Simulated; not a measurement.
# RhPb: the cost of one run

Method: DFT r²SCAN, scalar-relativistic, plane waves, PAW (the target; the first runs use scalar-relativistic PBE).

**1. The structure to begin with**

The structure is hexagonal, space group P6/mmm (No. 191). The conventional cell has a = 5.678 Å, b = 5.678 Å, c = 4.428 Å, α = 90.00°, β = 90.00°, γ = 120.00°. Around Rh (site symmetry mmm) lie 6 Pb at 2.75 to 2.84 Å and 4 Rh at 2.84 Å. Pb (site symmetry -6m2) has 6 Rh at 2.75 Å as nearest neighbours. Around Pb (site symmetry 6/mmm) lie 6 Rh at 2.84 Å.

Coordinates:

```cif
data_structure
_symmetry_space_group_name_H-M 'P6/mmm'
_symmetry_Int_Tables_number 191
_cell_length_a 5.6780
_cell_length_b 5.6780
_cell_length_c 4.4280
_cell_angle_alpha 90.000
_cell_angle_beta 90.000
_cell_angle_gamma 120.000
_cell_volume 123.63
loop_
_atom_site_label
_atom_site_type_symbol
_atom_site_symmetry_multiplicity
_atom_site_Wyckoff_symbol
_atom_site_fract_x
_atom_site_fract_y
_atom_site_fract_z
_atom_site_occupancy
Rh1 Rh 3 f 0.50000 0.00000 0.00000 1
Pb1 Pb 2 d 0.33333 0.66667 0.50000 1
Pb2 Pb 1 a 0.00000 0.00000 0.00000 1
```

**2. Relaxing cell and atoms (PBE, 4×4×4 mesh)**

The input, input.yaml:

```yaml
crystal:
  lattice:
    - [5.678, 0.0, 0.0]
    - [-2.839, 4.9172922427, 0.0]
    - [0.0, 0.0, 4.428]
  atoms:
    - { symbol: Rh, position: [0.5, 0.0, 0.0] }
    - { symbol: Rh, position: [0.5, 0.5, 0.0] }
    - { symbol: Rh, position: [0.0, 0.5, 0.0] }
    - { symbol: Pb, position: [0.3333333333, 0.6666666667, 0.5] }
    - { symbol: Pb, position: [0.6666666667, 0.3333333333, 0.5] }
    - { symbol: Pb, position: [0.0, 0.0, 0.0] }
basis:
  ecutwfc: 420
  ecutrho_ratio: 4
kpoints:
  mp_grid: { grid: [4, 4, 4] }
hamiltonian:
  xc: pbe
scf:
  occupations: { method: gaussian, width: 0.05 }
output:
  forces: true
  stress: true
  eigenvalues: true
relax:
  f_tol: 0.03
  max_steps: 60
  cell: { stress_tol: 0.3 }
```

On the command line:

```sh
$ dft run input.yaml --threads 4 --pin off --max-ram 10240MiB --backend cpu --events-out ev --progress --plain --runs-dir out
```

**Question.** How long does this run take on 4 threads of Arm Neoverse V1, shared host, and how much memory does it need?

About 8.9 s, with a peak of 0.52 GiB.
